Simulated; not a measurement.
**TlRe3: one candidate structure**

Where does TlRe3 go from the start given, Cu3Au (L1_2) type (Pm-3m, No. 221)?

Method: DFT PBE, scalar-relativistic, plane waves, PAW.

## 1. The starting structure

It takes space group Pm-3m (No. 221, cubic). The conventional cell has a = 4.132 Å, b = 4.132 Å, c = 4.132 Å, α = 90.00°, β = 90.00°, γ = 90.00°. Around Tl (site symmetry m-3m) lie 12 Re at 2.92 Å. Around Re (site symmetry 4/mmm) lie 4 Tl at 2.92 Å and 8 Re at 2.92 Å.

Structure file:

```cif
data_structure
_symmetry_space_group_name_H-M 'Pm-3m'
_symmetry_Int_Tables_number 221
_cell_length_a 4.1316
_cell_length_b 4.1316
_cell_length_c 4.1316
_cell_angle_alpha 90.000
_cell_angle_beta 90.000
_cell_angle_gamma 90.000
_cell_volume 70.53
loop_
_atom_site_label
_atom_site_type_symbol
_atom_site_symmetry_multiplicity
_atom_site_Wyckoff_symbol
_atom_site_fract_x
_atom_site_fract_y
_atom_site_fract_z
_atom_site_occupancy
Tl1 Tl 1 a 0.00000 0.00000 0.00000 1
Re1 Re 3 c 0.00000 0.50000 0.50000 1
```

This is candidate A: Cu3Au (L1_2) type (Pm-3m, No. 221).

## 2. A first look at the start (candidate A)

File input.yaml:

```yaml
crystal:
  lattice:
    - [4.1316190794, 0.0, 0.0]
    - [0.0, 4.1316190794, 0.0]
    - [0.0, 0.0, 4.1316190794]
  atoms:
    - { symbol: Tl, position: [0.0, 0.0, 0.0] }
    - { symbol: Re, position: [0.0, 0.5, 0.5] }
    - { symbol: Re, position: [0.5, 0.0, 0.5] }
    - { symbol: Re, position: [0.5, 0.5, 0.0] }
basis:
  ecutwfc: 420
kpoints:
  mp_grid: { grid: [4, 4, 4] }
hamiltonian:
  xc: pbe
scf:
  occupations: { method: gaussian, width: 0.1 }
  lower_state_search: "off"
output:
  forces: true
  stress: true
  eigenvalues: true
```

The run is started by

```bash
$ dft run input.yaml --threads 1 --pin off --max-ram 2560MiB --backend cpu --events-out ev --progress --plain --runs-dir out
```

Log (excerpt; [...] marks lines left out):

```text
[...]
SCF converged after 6 iterations
Free energy (F): -44043.747366 eV
[...]
E sigma→0 (E₀):  -44043.720925 eV
Entropy (-TS):   -0.052882 eV (-13.221 meV/atom)
Fermi energy:    19.803049 eV
[...]
--- Forces (eV/Å), atoms counted from 1 ---
  atom   1  Tl    -0.00000000    -0.00000000    -0.00000000
  atom   2  Re     0.00000000    -0.00000000    -0.00000000
  atom   3  Re     0.00000000    -0.00000000     0.00000000
  atom   4  Re     0.00000000    -0.00000000     0.00000000
[...]
--- Stress (GPa, compression-positive) ---
      -14.310504      -0.000000       0.000000
       -0.000000     -14.310504       0.000000
        0.000000       0.000000     -14.310504
  P = ⅓ Tr σ = -14.3105 GPa (-143.105 kbar)
--- Band table (eV; the first three rows and the last of 10) ---
[...]
```

It took 1.5 s on 1 thread of Arm Neoverse V1, shared host; peak memory 0.31 GiB.

The probe gives pressure -14.3 GPa, largest force 0.00 eV/Å, gap on this mesh none (metal). With stress or forces this large, a rough relaxation on a coarse mesh goes ahead of the careful one.

## 3. Coarse relaxation (candidate A)

input.yaml: that of step 2 with these lines changed.

```diff
@@ -23 +23,6 @@
   eigenvalues: true
+relax:
+  adjacent_minimum: "off"
+  f_tol: 0.04
+  max_steps: 70
+  cell: { stress_tol: 0.4 }
```

The run is started by

```bash
$ dft run input.yaml --threads 1 --pin off --max-ram 2560MiB --backend cpu --events-out ev --progress --plain --runs-dir out
```

Log:

```text
Warning: RAYON_NUM_THREADS=1 ignored (pool sized by the plan → 1); use --threads N
Engine: dft, aarch64-unknown-linux-gnu
Pseudopotentials: kind: paw
Pseudopotential: Tl, paw, valence charge 13, recommended cutoff 420 eV (normal), Tl.paw
Pseudopotential: Re, paw, valence charge 15, recommended cutoff 420 eV (normal), Re.paw
Functional definition: PBE
  parameter kappa = 0.804
  parameter beta = 0.06672455060314922
  exchange = pbe_x(kappa = kappa, mu = beta*pi^2/3)
  correlation = pbe_c(beta = beta)
Crystal: 4 atoms, lattice volume = 70.528 Å³
Basis set: ecut = 420 eV, 1357 PW (Γ), exchange–correlation on 60×60×60 points (8 copies of the dense FFT grid, shifted against one another)
Bands: 35, of which v1, the nominal top of the filled ones, is band 29 counted from 1 (28 counted from 0)
Symmetry: 48 space group operations
Space group: Pm-3m (ITA 221), of the structure as read, at distance tolerance 4.1e-5 Å
k-points: 10 of 64
Non-local potential: Tl, projectors of the file, l = 0: 2, l = 1: 2, l = 2: 2, l = 3: 1
Non-local potential: Re, projectors of the file, l = 0: 3, l = 1: 2, l = 2: 2, l = 3: 1
PAW form: soft (Blöchl's): semilocal exchange-correlation on the pseudo side does not see the compensation charge
PAW one-centre angular grid: Tl, 590 points (default); XC on 64 Gauss nodes
PAW one-centre angular grid: Re, 590 points (default); XC on 64 Gauss nodes
Initial density: superposition of atomic densities (neutral atoms: chi_scale 0, normalization atom), corrected by the library's trained network
Initial wavefunctions: pseudopotential atomic-orbital guess
Functional: x = pbe(κ = 0.804, μ = 0.2195149727645171), c = pbe(β = 0.06672455060314922)
SCF iter   1: F=—  HF=-44043.747008 eV  |F-HF|=—  |Δ(HF+E_count)|=         —  Δρ=4.14e-3  dr2=1.12e-2  ethr=1.77e-3  ⟨swp⟩=5.2  Hψ=1207  notcnv=0
preconditioner: auto → Kerker (q_TF=auto, 2.641 Å⁻¹)  [metal: Δε(μ)=0.098 eV  Ē_g=7.302 eV  σ=0.100 eV  W_gap=0.47  n_scr=26 (ndim 8)  ℏωp=25.8 eV  f_vac=0.000  D(μ)=10.29/eV (n_scr^D=170)]
SCF iter   2: F=—  HF=-44043.747518 eV  |F-HF|=—  |Δ(HF+E_count)|=   5.11e-4  Δρ=2.35e-3  dr2=3.56e-3  ethr=1.93e-5  ⟨swp⟩=1.9  Hψ=467  notcnv=0
SCF iter   3: F=—  HF=-44043.747330 eV  |F-HF|=—  |Δ(HF+E_count)|=   1.88e-4  Δρ=3.25e-4  dr2=5.67e-5  ethr=6.14e-6  ⟨swp⟩=2.0  Hψ=471  notcnv=0
SCF iter   4: F=—  HF=-44043.747367 eV  |F-HF|=—  |Δ(HF+E_count)|=   3.66e-5  Δρ=7.11e-5  dr2=3.10e-6  ethr=9.78e-8  ⟨swp⟩=2.6  Hψ=536  notcnv=0
SCF iter   5: F=—  HF=-44043.747366 eV  |F-HF|=—  |Δ(HF+E_count)|=   5.30e-7  Δρ=1.78e-5  dr2=1.51e-7  ethr=5.34e-9  ⟨swp⟩=2.0  Hψ=462  notcnv=0
SCF iter   6: F=-44043.747366 eV  HF=-44043.747366 eV  |F-HF|=2.26e-9  |Δ(HF+E_count)|=   1.27e-8  Δρ=4.40e-6  dr2=1.06e-8  ethr=1.72e-10  ⟨swp⟩=4.9  Hψ=1128  notcnv=0
SCF 1 converged in 6 iterations: F = -44043.747366 eV  dr2 = 1.06e-8
relax step   1: F+E_penalty+E_count = -44043.74736602 eV  Δ(F+E_penalty+E_count) = +0.000e0 eV  max|allowed force component| = 3.280e-29 eV/Å  Δτ_max = 0.0000 Å  P = -14.311 GPa  Ω = 70.528 Å³  (6 SCF iters, dr2 threshold 1.00e-7 eV, accepted)
Crystal: 4 atoms, lattice volume = 60.622 Å³
Basis set: ecut = 420 eV, 1213 PW (Γ), exchange–correlation on 60×60×60 points (8 copies of the dense FFT grid, shifted against one another)
Initial density: handed on by an earlier stage of this run
Initial wavefunctions: those handed on with the density
iter 1 solved again at ethr=2.49e-4 eV; its pass at ethr=3.10e-3 eV (dr2=1.44e-1 eV) is discarded
SCF iter   1: F=—  HF=-44043.615067 eV  |F-HF|=—  |Δ(HF+E_count)|=         —  Δρ=1.03e-2  dr2=1.44e-1  ethr=2.49e-4  ⟨swp⟩=1.0  Hψ=1816  notcnv=0
preconditioner: auto → Kerker (q_TF=auto, 2.708 Å⁻¹)  [metal: Δε(μ)=0.029 eV  Ē_g=8.092 eV  σ=0.100 eV  W_gap=0.16  n_scr=18 (ndim 8)  ℏωp=27.8 eV  f_vac=0.000  D(μ)=7.50/eV (n_scr^D=92)]
SCF iter   2: F=—  HF=-44043.591373 eV  |F-HF|=—  |Δ(HF+E_count)|=   2.37e-2  Δρ=5.89e-3  dr2=5.23e-2  ethr=2.49e-4  ⟨swp⟩=1.4  Hψ=356  notcnv=0
SCF iter   3: F=—  HF=-44043.575850 eV  |F-HF|=—  |Δ(HF+E_count)|=   1.55e-2  Δρ=1.33e-3  dr2=1.91e-3  ethr=9.02e-5  ⟨swp⟩=2.0  Hψ=479  notcnv=0
SCF iter   4: F=—  HF=-44043.575199 eV  |F-HF|=—  |Δ(HF+E_count)|=   6.51e-4  Δρ=2.49e-4  dr2=2.29e-5  ethr=3.29e-6  ⟨swp⟩=2.0  Hψ=498  notcnv=0
SCF iter   5: F=—  HF=-44043.575192 eV  |F-HF|=—  |Δ(HF+E_count)|=   7.37e-6  Δρ=5.33e-5  dr2=1.20e-6  ethr=3.94e-8  ⟨swp⟩=2.0  Hψ=525  notcnv=0
SCF iter   6: F=-44043.575192 eV  HF=-44043.575192 eV  |F-HF|=7.95e-8  |Δ(HF+E_count)|=   4.10e-8  Δρ=1.41e-5  dr2=1.34e-7  ethr=6.90e-10  ⟨swp⟩=5.3  Hψ=1370  notcnv=0
SCF 2 converged in 6 iterations: F = -44043.575192 eV  dr2 = 1.34e-7
relax step   2: F+E_penalty+E_count = -44043.57519192 eV  Δ(F+E_penalty+E_count) = +1.722e-1 eV  max|allowed force component| = 2.248e-29 eV/Å  Δτ_max = 0.0000 Å  P = +25.947 GPa  Ω = 60.622 Å³  energy of the carried Pulay correction = +7.874e-3 eV  (6 SCF iters, dr2 threshold 4.00e-7 eV, rejected (line search))
Crystal: 4 atoms, lattice volume = 66.657 Å³
Basis set: ecut = 420 eV, 1309 PW (Γ), exchange–correlation on 60×60×60 points (8 copies of the dense FFT grid, shifted against one another)
iter 1 solved again at ethr=1.30e-4 eV; its pass at ethr=3.10e-3 eV (dr2=7.51e-2 eV) is discarded
SCF iter   1: F=—  HF=-44043.984240 eV  |F-HF|=—  |Δ(HF+E_count)|=         —  Δρ=6.81e-3  dr2=7.40e-2  ethr=1.30e-4  ⟨swp⟩=1.0  Hψ=1558  notcnv=0
preconditioner: auto → Resta (q_TF=auto, 2.666 Å⁻¹)  ε∞=12.7  [insulator: Δε(μ)=0.128 eV  Ē_g=7.739 eV  σ=0.100 eV  W_gap=0.57  n_scr=18 (ndim 8)  ℏωp=26.5 eV  f_vac=0.000  D(μ)=9.39/eV (n_scr^D=146)  ε∞_Penn≈12.7]
SCF iter   2: F=—  HF=-44043.969892 eV  |F-HF|=—  |Δ(HF+E_count)|=   1.43e-2  Δρ=3.62e-3  dr2=2.30e-2  ethr=1.28e-4  ⟨swp⟩=1.8  Hψ=376  notcnv=0
preconditioner: auto → Kerker (q_TF=auto, 2.666 Å⁻¹)  [metal: Δε(μ)=0.105 eV  Ē_g=7.686 eV  σ=0.100 eV  W_gap=0.48  n_scr=18 (ndim 8)  ℏωp=26.5 eV  f_vac=0.000  D(μ)=9.29/eV (n_scr^D=146)]
SCF iter   3: F=—  HF=-44043.962847 eV  |F-HF|=—  |Δ(HF+E_count)|=   7.05e-3  Δρ=7.82e-4  dr2=5.58e-4  ethr=3.96e-5  ⟨swp⟩=2.0  Hψ=496  notcnv=0
SCF iter   4: F=—  HF=-44043.962650 eV  |F-HF|=—  |Δ(HF+E_count)|=   1.97e-4  Δρ=1.64e-4  dr2=1.11e-5  ethr=9.63e-7  ⟨swp⟩=2.1  Hψ=511  notcnv=0
SCF iter   5: F=—  HF=-44043.962662 eV  |F-HF|=—  |Δ(HF+E_count)|=   1.27e-5  Δρ=2.93e-5  dr2=3.15e-7  ethr=1.91e-8  ⟨swp⟩=2.1  Hψ=496  notcnv=0
SCF iter   6: F=—  HF=-44043.962665 eV  |F-HF|=—  |Δ(HF+E_count)|=   2.40e-6  Δρ=8.35e-6  dr2=2.60e-8  ethr=5.43e-10  ⟨swp⟩=2.2  Hψ=516  notcnv=0
SCF iter   7: F=-44043.962665 eV  HF=-44043.962665 eV  |F-HF|=2.62e-10  |Δ(HF+E_count)|=   2.11e-9  Δρ=1.27e-6  dr2=1.13e-9  ethr=4.41e-12  ⟨swp⟩=4.1  Hψ=1173  notcnv=0
SCF 3 converged in 7 iterations: F = -44043.962665 eV  dr2 = 1.13e-9
relax step   3: F+E_penalty+E_count = -44043.96266486 eV  Δ(F+E_penalty+E_count) = -2.153e-1 eV  max|allowed force component| = 2.041e-29 eV/Å  Δτ_max = 0.0000 Å  P = -2.593 GPa  Ω = 66.657 Å³  energy of the carried Pulay correction = +2.942e-3 eV  (7 SCF iters, accepted)
Crystal: 4 atoms, lattice volume = 65.973 Å³
iter 1 solved again at ethr=1.26e-6 eV; its pass at ethr=3.10e-3 eV (dr2=7.31e-4 eV) is discarded
SCF iter   1: F=—  HF=-44043.969141 eV  |F-HF|=—  |Δ(HF+E_count)|=         —  Δρ=6.71e-4  dr2=6.86e-4  ethr=1.26e-6  ⟨swp⟩=2.0  Hψ=1538  notcnv=0
preconditioner: auto → Kerker (q_TF=auto, 2.670 Å⁻¹)  [metal: Δε(μ)=0.027 eV  Ē_g=7.645 eV  σ=0.100 eV  W_gap=0.15  n_scr=18 (ndim 8)  ℏωp=26.7 eV  f_vac=0.000  D(μ)=9.12/eV (n_scr^D=146)]
SCF iter   2: F=—  HF=-44043.969023 eV  |F-HF|=—  |Δ(HF+E_count)|=   1.17e-4  Δρ=3.83e-4  dr2=2.50e-4  ethr=1.18e-6  ⟨swp⟩=1.4  Hψ=356  notcnv=0
SCF iter   3: F=—  HF=-44043.968944 eV  |F-HF|=—  |Δ(HF+E_count)|=   7.90e-5  Δρ=8.77e-5  dr2=1.12e-5  ethr=4.31e-7  ⟨swp⟩=2.1  Hψ=475  notcnv=0
iter 4 did not close the SCF: its close was put off for the readings that it lacked (scf_convergence_deferred on its scf_iter line)
SCF iter   4: F=-44043.968940 eV  HF=-44043.968940 eV  |F-HF|=2.73e-8  |Δ(HF+E_count)|=   4.29e-6  Δρ=1.95e-5  dr2=1.40e-7  ethr=1.93e-8  ⟨swp⟩=2.0  Hψ=478  notcnv=0
iter 5 did not close the SCF: its close was put off for the readings that it lacked (scf_convergence_deferred on its scf_iter line)
SCF iter   5: F=-44043.968940 eV  HF=-44043.968940 eV  |F-HF|=9.17e-10  |Δ(HF+E_count)|=   4.43e-9  Δρ=2.97e-6  dr2=5.12e-9  ethr=2.41e-10  ⟨swp⟩=2.1  Hψ=524  notcnv=0
SCF iter   6: F=-44043.968940 eV  HF=-44043.968940 eV  |F-HF|=1.02e-10  |Δ(HF+E_count)|=  3.93e-10  Δρ=6.01e-7  dr2=2.64e-10  ethr=8.82e-12  ⟨swp⟩=1.2  Hψ=858  notcnv=0
SCF 4 converged in 6 iterations: F = -44043.968940 eV  dr2 = 2.64e-10
relax step   4: F+E_penalty+E_count = -44043.96894000 eV  Δ(F+E_penalty+E_count) = -6.275e-3 eV  max|allowed force component| = 7.258e-29 eV/Å  Δτ_max = 0.0000 Å  P = -0.073 GPa  Ω = 65.973 Å³  energy of the carried Pulay correction = +3.478e-3 eV  (6 SCF iters, dr2 threshold 4.00e-7 eV, accepted)
Initial wavefunctions: pseudopotential atomic-orbital guess (no wavefunctions were taken with the density)
iter 1 solved again at ethr=2.42e-8 eV; its pass at ethr=3.10e-3 eV (dr2=1.41e-5 eV) is discarded
SCF iter   1: F=—  HF=-44043.965402 eV  |F-HF|=—  |Δ(HF+E_count)|=         —  Δρ=2.38e-4  dr2=5.24e-6  ethr=2.42e-8  ⟨swp⟩=3.7  Hψ=2177  notcnv=0
preconditioner: auto → Kerker (q_TF=auto, 2.670 Å⁻¹)  [metal: Δε(μ)=0.026 eV  Ē_g=7.656 eV  σ=0.100 eV  W_gap=0.14  n_scr=18 (ndim 8)  ℏωp=26.7 eV  f_vac=0.000  D(μ)=9.11/eV (n_scr^D=146)]
SCF iter   2: F=—  HF=-44043.965406 eV  |F-HF|=—  |Δ(HF+E_count)|=   3.33e-6  Δρ=1.24e-4  dr2=1.34e-6  ethr=9.04e-9  ⟨swp⟩=2.0  Hψ=539  notcnv=0
SCF iter   3: F=—  HF=-44043.965406 eV  |F-HF|=—  |Δ(HF+E_count)|=   6.00e-7  Δρ=8.10e-6  dr2=1.48e-8  ethr=2.30e-9  ⟨swp⟩=2.0  Hψ=572  notcnv=0
iter 4 did not close the SCF: its close was put off for the readings that it lacked (scf_convergence_deferred on its scf_iter line)
SCF iter   4: F=-44043.965406 eV  HF=-44043.965406 eV  |F-HF|=5.53e-10  |Δ(HF+E_count)|=   6.83e-9  Δρ=1.20e-6  dr2=8.90e-10  ethr=2.54e-11  ⟨swp⟩=2.1  Hψ=479  notcnv=0
iter 5 did not close the SCF: its close was put off for the readings that it lacked (scf_convergence_deferred on its scf_iter line)
SCF iter   5: F=-44043.965406 eV  HF=-44043.965406 eV  |F-HF|=1.46e-11  |Δ(HF+E_count)|=  1.46e-10  Δρ=1.84e-7  dr2=2.71e-11  ethr=1.53e-12  ⟨swp⟩=2.0  Hψ=484  notcnv=0
SCF iter   6: F=-44043.965406 eV  HF=-44043.965406 eV  |F-HF|=2.91e-11  |Δ(HF+E_count)|=  2.91e-11  Δρ=4.05e-8  dr2=1.24e-12  ethr=1.00e-12  ⟨swp⟩=1.9  Hψ=804  notcnv=0
SCF 5 converged in 6 iterations: F = -44043.965406 eV  dr2 = 1.24e-12
relax step   5: F+E_penalty+E_count = -44043.96540630 eV  Δ(F+E_penalty+E_count) = +3.534e-3 eV  max|allowed force component| = 6.311e-29 eV/Å  Δτ_max = 0.0000 Å  P = -0.076 GPa  Ω = 65.973 Å³  stress off target by 7.59e-2 GPa  SCF on the basis re-selected at this cell (its energy is not comparable with the rows above)  (6 SCF iters)
basis re-selected at this cell: Δ(F+E_penalty+E_count) = +3.534e-3 eV, ΔP = -0.003 GPa vs the last step (what re-selecting the basis moved, of the pressure what is left beyond the Pulay correction that the steps carried, after the strain that the cell walked since its last selection, with what the two solves' SCF thresholds leave and, on support functions, any second-order correction that the steps lacked; it is no measure of the basis error at this ecutwfc). This SCF's stress stands 7.59e-2 GPa from its target on what of the cell is left free (relax.cell.stress_tol is 4.00e-1 GPa) and its largest allowed force component is 6.31e-29 eV/Å (relax.f_tol is 4.00e-2 eV/Å): within both
SCF converged after 6 iterations
Free energy (F): -44043.965406 eV
Harris-Foulkes:  -44043.965406 eV  (|F-HF|=2.91e-11)
Internal energy: -44043.919864 eV  (E = F + TS)
E sigma→0 (E₀):  -44043.942635 eV
Entropy (-TS):   -0.045542 eV (-11.386 meV/atom)
Fermi energy:    21.503082 eV
--- Per-component energies (eV) ---
  E_band       = -209.027543
  E_kinetic    = 1956.488891
  E_local      = -3128.617956  (includes V_loc(G=0)·N_el)
  E_nonlocal   = 468.222306
  E_hartree    = 1127.975607
  E_xc         = -1437.478945
  E_vxc        = -1048.800825  (∫ρ·V_xc dr)
  E_paw        = -36147.964153  (= ΣΔE_a)
  E_vpaw       = -712.271021  (= ΣTr[D̂ρ^β])
  E_aug_tail   = -0.000166  (compensation charges beyond the density's cutoff)
  E_ewald      = -6882.545447
  E_smearing   = -0.045542  (= −TS)
  E_closure    = 0.000000  (closes the sum)
  Σ components = -44043.965406   (vs F -44043.965406, Δ=0.00e0)
--- Forces (eV/Å), atoms counted from 1 ---
  atom   1  Tl    -0.00000000    -0.00000000    -0.00000000
  atom   2  Re     0.00000000    -0.00000000     0.00000000
  atom   3  Re     0.00000000     0.00000000     0.00000000
  atom   4  Re    -0.00000000    -0.00000000     0.00000000
  max |Σ_I F_I| component: 1.51e-28 eV/Å
--- Stress (GPa, compression-positive) ---
       -0.075949       0.000000      -0.000000
        0.000000      -0.075949       0.000000
       -0.000000       0.000000      -0.075949
  P = ⅓ Tr σ = -0.0759 GPa (-0.759 kbar)
--- Band table (eV; the first three rows and the last of 10) ---
  k-point 0: bands = ["-58.8895", "-58.8194", "-58.8194", "-21.0311", "-21.0311", "-21.0311", "-20.7174", "-20.7174", "-20.7174", "-20.4592", "-20.4592", "-20.4592", "8.7799", "8.7799", "8.9272", "8.9272", "8.9272", "9.8041", "14.7414", "17.2171", "17.2171", "17.2171", "17.4471", "17.4471", "21.4011", "21.4011", "21.4011", "21.4240", "21.4240", "21.4240", "22.9967", "22.9967", "24.1588", "24.9142", "24.9142"]
  k-point 1: bands = ["-58.8805", "-58.8283", "-58.8193", "-20.9871", "-20.9871", "-20.9597", "-20.7334", "-20.7334", "-20.7223", "-20.5456", "-20.4904", "-20.4904", "8.8756", "8.9318", "8.9513", "9.0190", "9.0190", "10.5744", "15.1218", "16.4225", "17.2602", "17.3657", "17.3657", "18.0332", "19.6651", "19.6651", "20.0006", "21.0891", "22.0465", "22.1879", "22.1879", "22.6383", "23.2810", "24.9178", "25.5541"]
  k-point 2: bands = ["-58.8660", "-58.8427", "-58.8192", "-20.9266", "-20.9266", "-20.8241", "-20.7652", "-20.7652", "-20.7273", "-20.6959", "-20.5224", "-20.5224", "8.9716", "8.9757", "9.0800", "9.1155", "9.1155", "12.1838", "13.6692", "16.4531", "17.3088", "17.3464", "17.3464", "19.1674", "19.5287", "19.5287", "19.5903", "20.6179", "20.7718", "21.0416", "21.0992", "21.0992", "23.0807", "24.7533", "24.9215"]
  k-point 9: bands = ["-58.8425", "-58.8425", "-58.8425", "-21.1668", "-21.0132", "-21.0132", "-21.0132", "-20.5250", "-20.5250", "-20.5250", "-20.4486", "-20.4486", "8.8033", "8.8033", "8.8033", "9.2573", "9.2573", "12.2122", "16.3435", "16.3435", "16.3435", "19.0286", "19.0286", "19.0286", "19.1409", "19.1409", "19.1409", "21.0809", "21.2286", "21.2286", "21.2286", "22.0653", "22.0653", "24.2559", "24.2559"]
--- Relaxed structure (4 steps of the walk, 3 accepted, 1 SCFs on fresh bases) ---
  F+E_penalty+E_count = -44043.96540630 eV   max|allowed force component| = 6.311e-29 eV/Å   (the final SCF, on the basis selected at the relaxed cell)
  cell:  # Å, volume = 65.9734 Å³
    - [4.040696209246282, -4.493836536903551e-34, -2.246918268451775e-34]
    - [-4.493836536903551e-34, 4.040696209246282, -1.2839532962581572e-34]
    - [-3.5308715647099323e-34, -1.2839532962581572e-34, 4.040696209246282]
  atoms:
    - { symbol: Tl, position: [-3.8420977009537934e-47, -7.949167657145779e-48, -3.97458382857289e-48] }
    - { symbol: Re, position: [2.2077036505361536e-48, 0.5000000000000001, 0.5000000000000001] }
    - { symbol: Re, position: [0.5000000000000001, 2.4720400803642718e-47, 0.5000000000000001] }
    - { symbol: Re, position: [0.5000000000000001, 0.5000000000000001, 1.3203457667855446e-48] }
```

Run time: 8.7 s. Hardware: 1 thread of Arm Neoverse V1, shared host; peak memory 0.33 GiB.

Step by step:

| step | E - E(step 1) (eV/cell) | largest force component (eV/Å) | pressure (GPa) | volume (Å³) |
| --- | --- | --- | --- | --- |
| 1 | 0.0000 | 0.0000 | -14.31 | 70.53 |
| 2 | 0.1722 | 0.0000 | 25.95 | 60.62 |
| 3 | -0.2153 | 0.0000 | -2.59 | 66.66 |
| 4 | -0.2216 | 0.0000 | -0.07 | 65.97 |
| 5 | -0.2180 | 0.0000 | -0.08 | 65.97 |

Step 1 is the start. Step 5 repeats the geometry before it on a plane-wave basis chosen anew for that cell, so its energy need not be comparable with the rows above. Step 2 was tried and not accepted.

|  | before | after | change |
| --- | --- | --- | --- |
| a (Å) | 4.132 | 4.041 | -2.2 % |
| b (Å) | 4.132 | 4.041 | -2.2 % |
| c (Å) | 4.132 | 4.041 | -2.2 % |
| volume (Å³/atom) | 17.63 | 16.49 | -6.5 % |
| shortest distance (Å) | 2.921 | 2.857 | -2.2 % |
| space group (0.01 Å) | Pm-3m | Pm-3m | same |

Forces and stress were held to the start's 48 operations: a distortion of lower symmetry was not tested.

## 4. Relaxing cell and atoms (candidate A)

File input.yaml:

```yaml
crystal:
  lattice:
    - [4.0406962092, 0.0, 0.0]
    - [0.0, 4.0406962092, 0.0]
    - [0.0, 0.0, 4.0406962092]
  atoms:
    - { symbol: Tl, position: [0.0, 0.0, 0.0] }
    - { symbol: Re, position: [0.0, 0.5, 0.5] }
    - { symbol: Re, position: [0.5, 0.0, 0.5] }
    - { symbol: Re, position: [0.5, 0.5, 0.0] }
basis:
  ecutwfc: 420
kpoints:
  mp_grid: { grid: [12, 12, 12] }
hamiltonian:
  xc: pbe
scf:
  occupations: { method: gaussian, width: 0.1 }
output:
  forces: true
  stress: true
  eigenvalues: true
relax:
  adjacent_minimum: "off"
  f_tol: 0.01
  max_steps: 80
  cell: { stress_tol: 0.05 }
```

The run is started by

```bash
$ dft run input.yaml --threads 1 --pin off --max-ram 2560MiB --backend cpu --events-out ev --progress --plain --runs-dir out
```

Log (excerpt; [...] marks lines left out):

```text
Warning: RAYON_NUM_THREADS=1 ignored (pool sized by the plan → 1); use --threads N
[...]
[... 4 set-up lines as earlier in the session ...]
[...]
Crystal: 4 atoms, lattice volume = 65.973 Å³
[...]
  cell:  # Å, volume = 65.9053 Å³
    - [4.0393064572449875, 6.419766481290786e-35, 0.0]
    - [6.419766481290786e-35, 4.0393064572449875, 0.0]
    - [0.0, 0.0, 4.0393064572449875]
  atoms:
    - { symbol: Tl, position: [-3.639554840184466e-46, -1.280166001479276e-46, -3.251215241852129e-47] }
    - { symbol: Re, position: [1.7791391930964205e-46, 0.5, 0.5] }
    - { symbol: Re, position: [0.5, 1.3840243860034912e-46, 0.5] }
    - { symbol: Re, position: [0.5, 0.5, -3.612461379835699e-48] }
```

Wall time 45 s (1 thread of Arm Neoverse V1, shared host); peak memory 0.44 GiB.

Relaxation path:

```
step  E - E(step 1) (eV/cell)  largest force component (eV/Å)  pressure (GPa)  volume (Å³)
   1                   0.0000                          0.0000           -0.26        65.97
   2                   0.0002                          0.0000            0.81        65.69
   3                  -0.0001                          0.0000            0.00        65.91
   4                   0.0000                          0.0000            0.00        65.91
```

Step 1 is the start. Step 4 repeats the geometry before it on a plane-wave basis chosen anew for that cell, so its energy need not be comparable with the rows above. Step 2 was tried and not accepted.

|  | before | after | change |
| --- | --- | --- | --- |
| a (Å) | 4.041 | 4.039 | 0.0 % |
| b (Å) | 4.041 | 4.039 | 0.0 % |
| c (Å) | 4.041 | 4.039 | 0.0 % |
| volume (Å³/atom) | 16.49 | 16.48 | -0.1 % |
| shortest distance (Å) | 2.857 | 2.856 | 0.0 % |
| space group (0.01 Å) | Pm-3m | Pm-3m | same |

Forces and stress were held to the start's 48 operations: a distortion of lower symmetry was not tested.

(Part 1 of 3 ends here.)
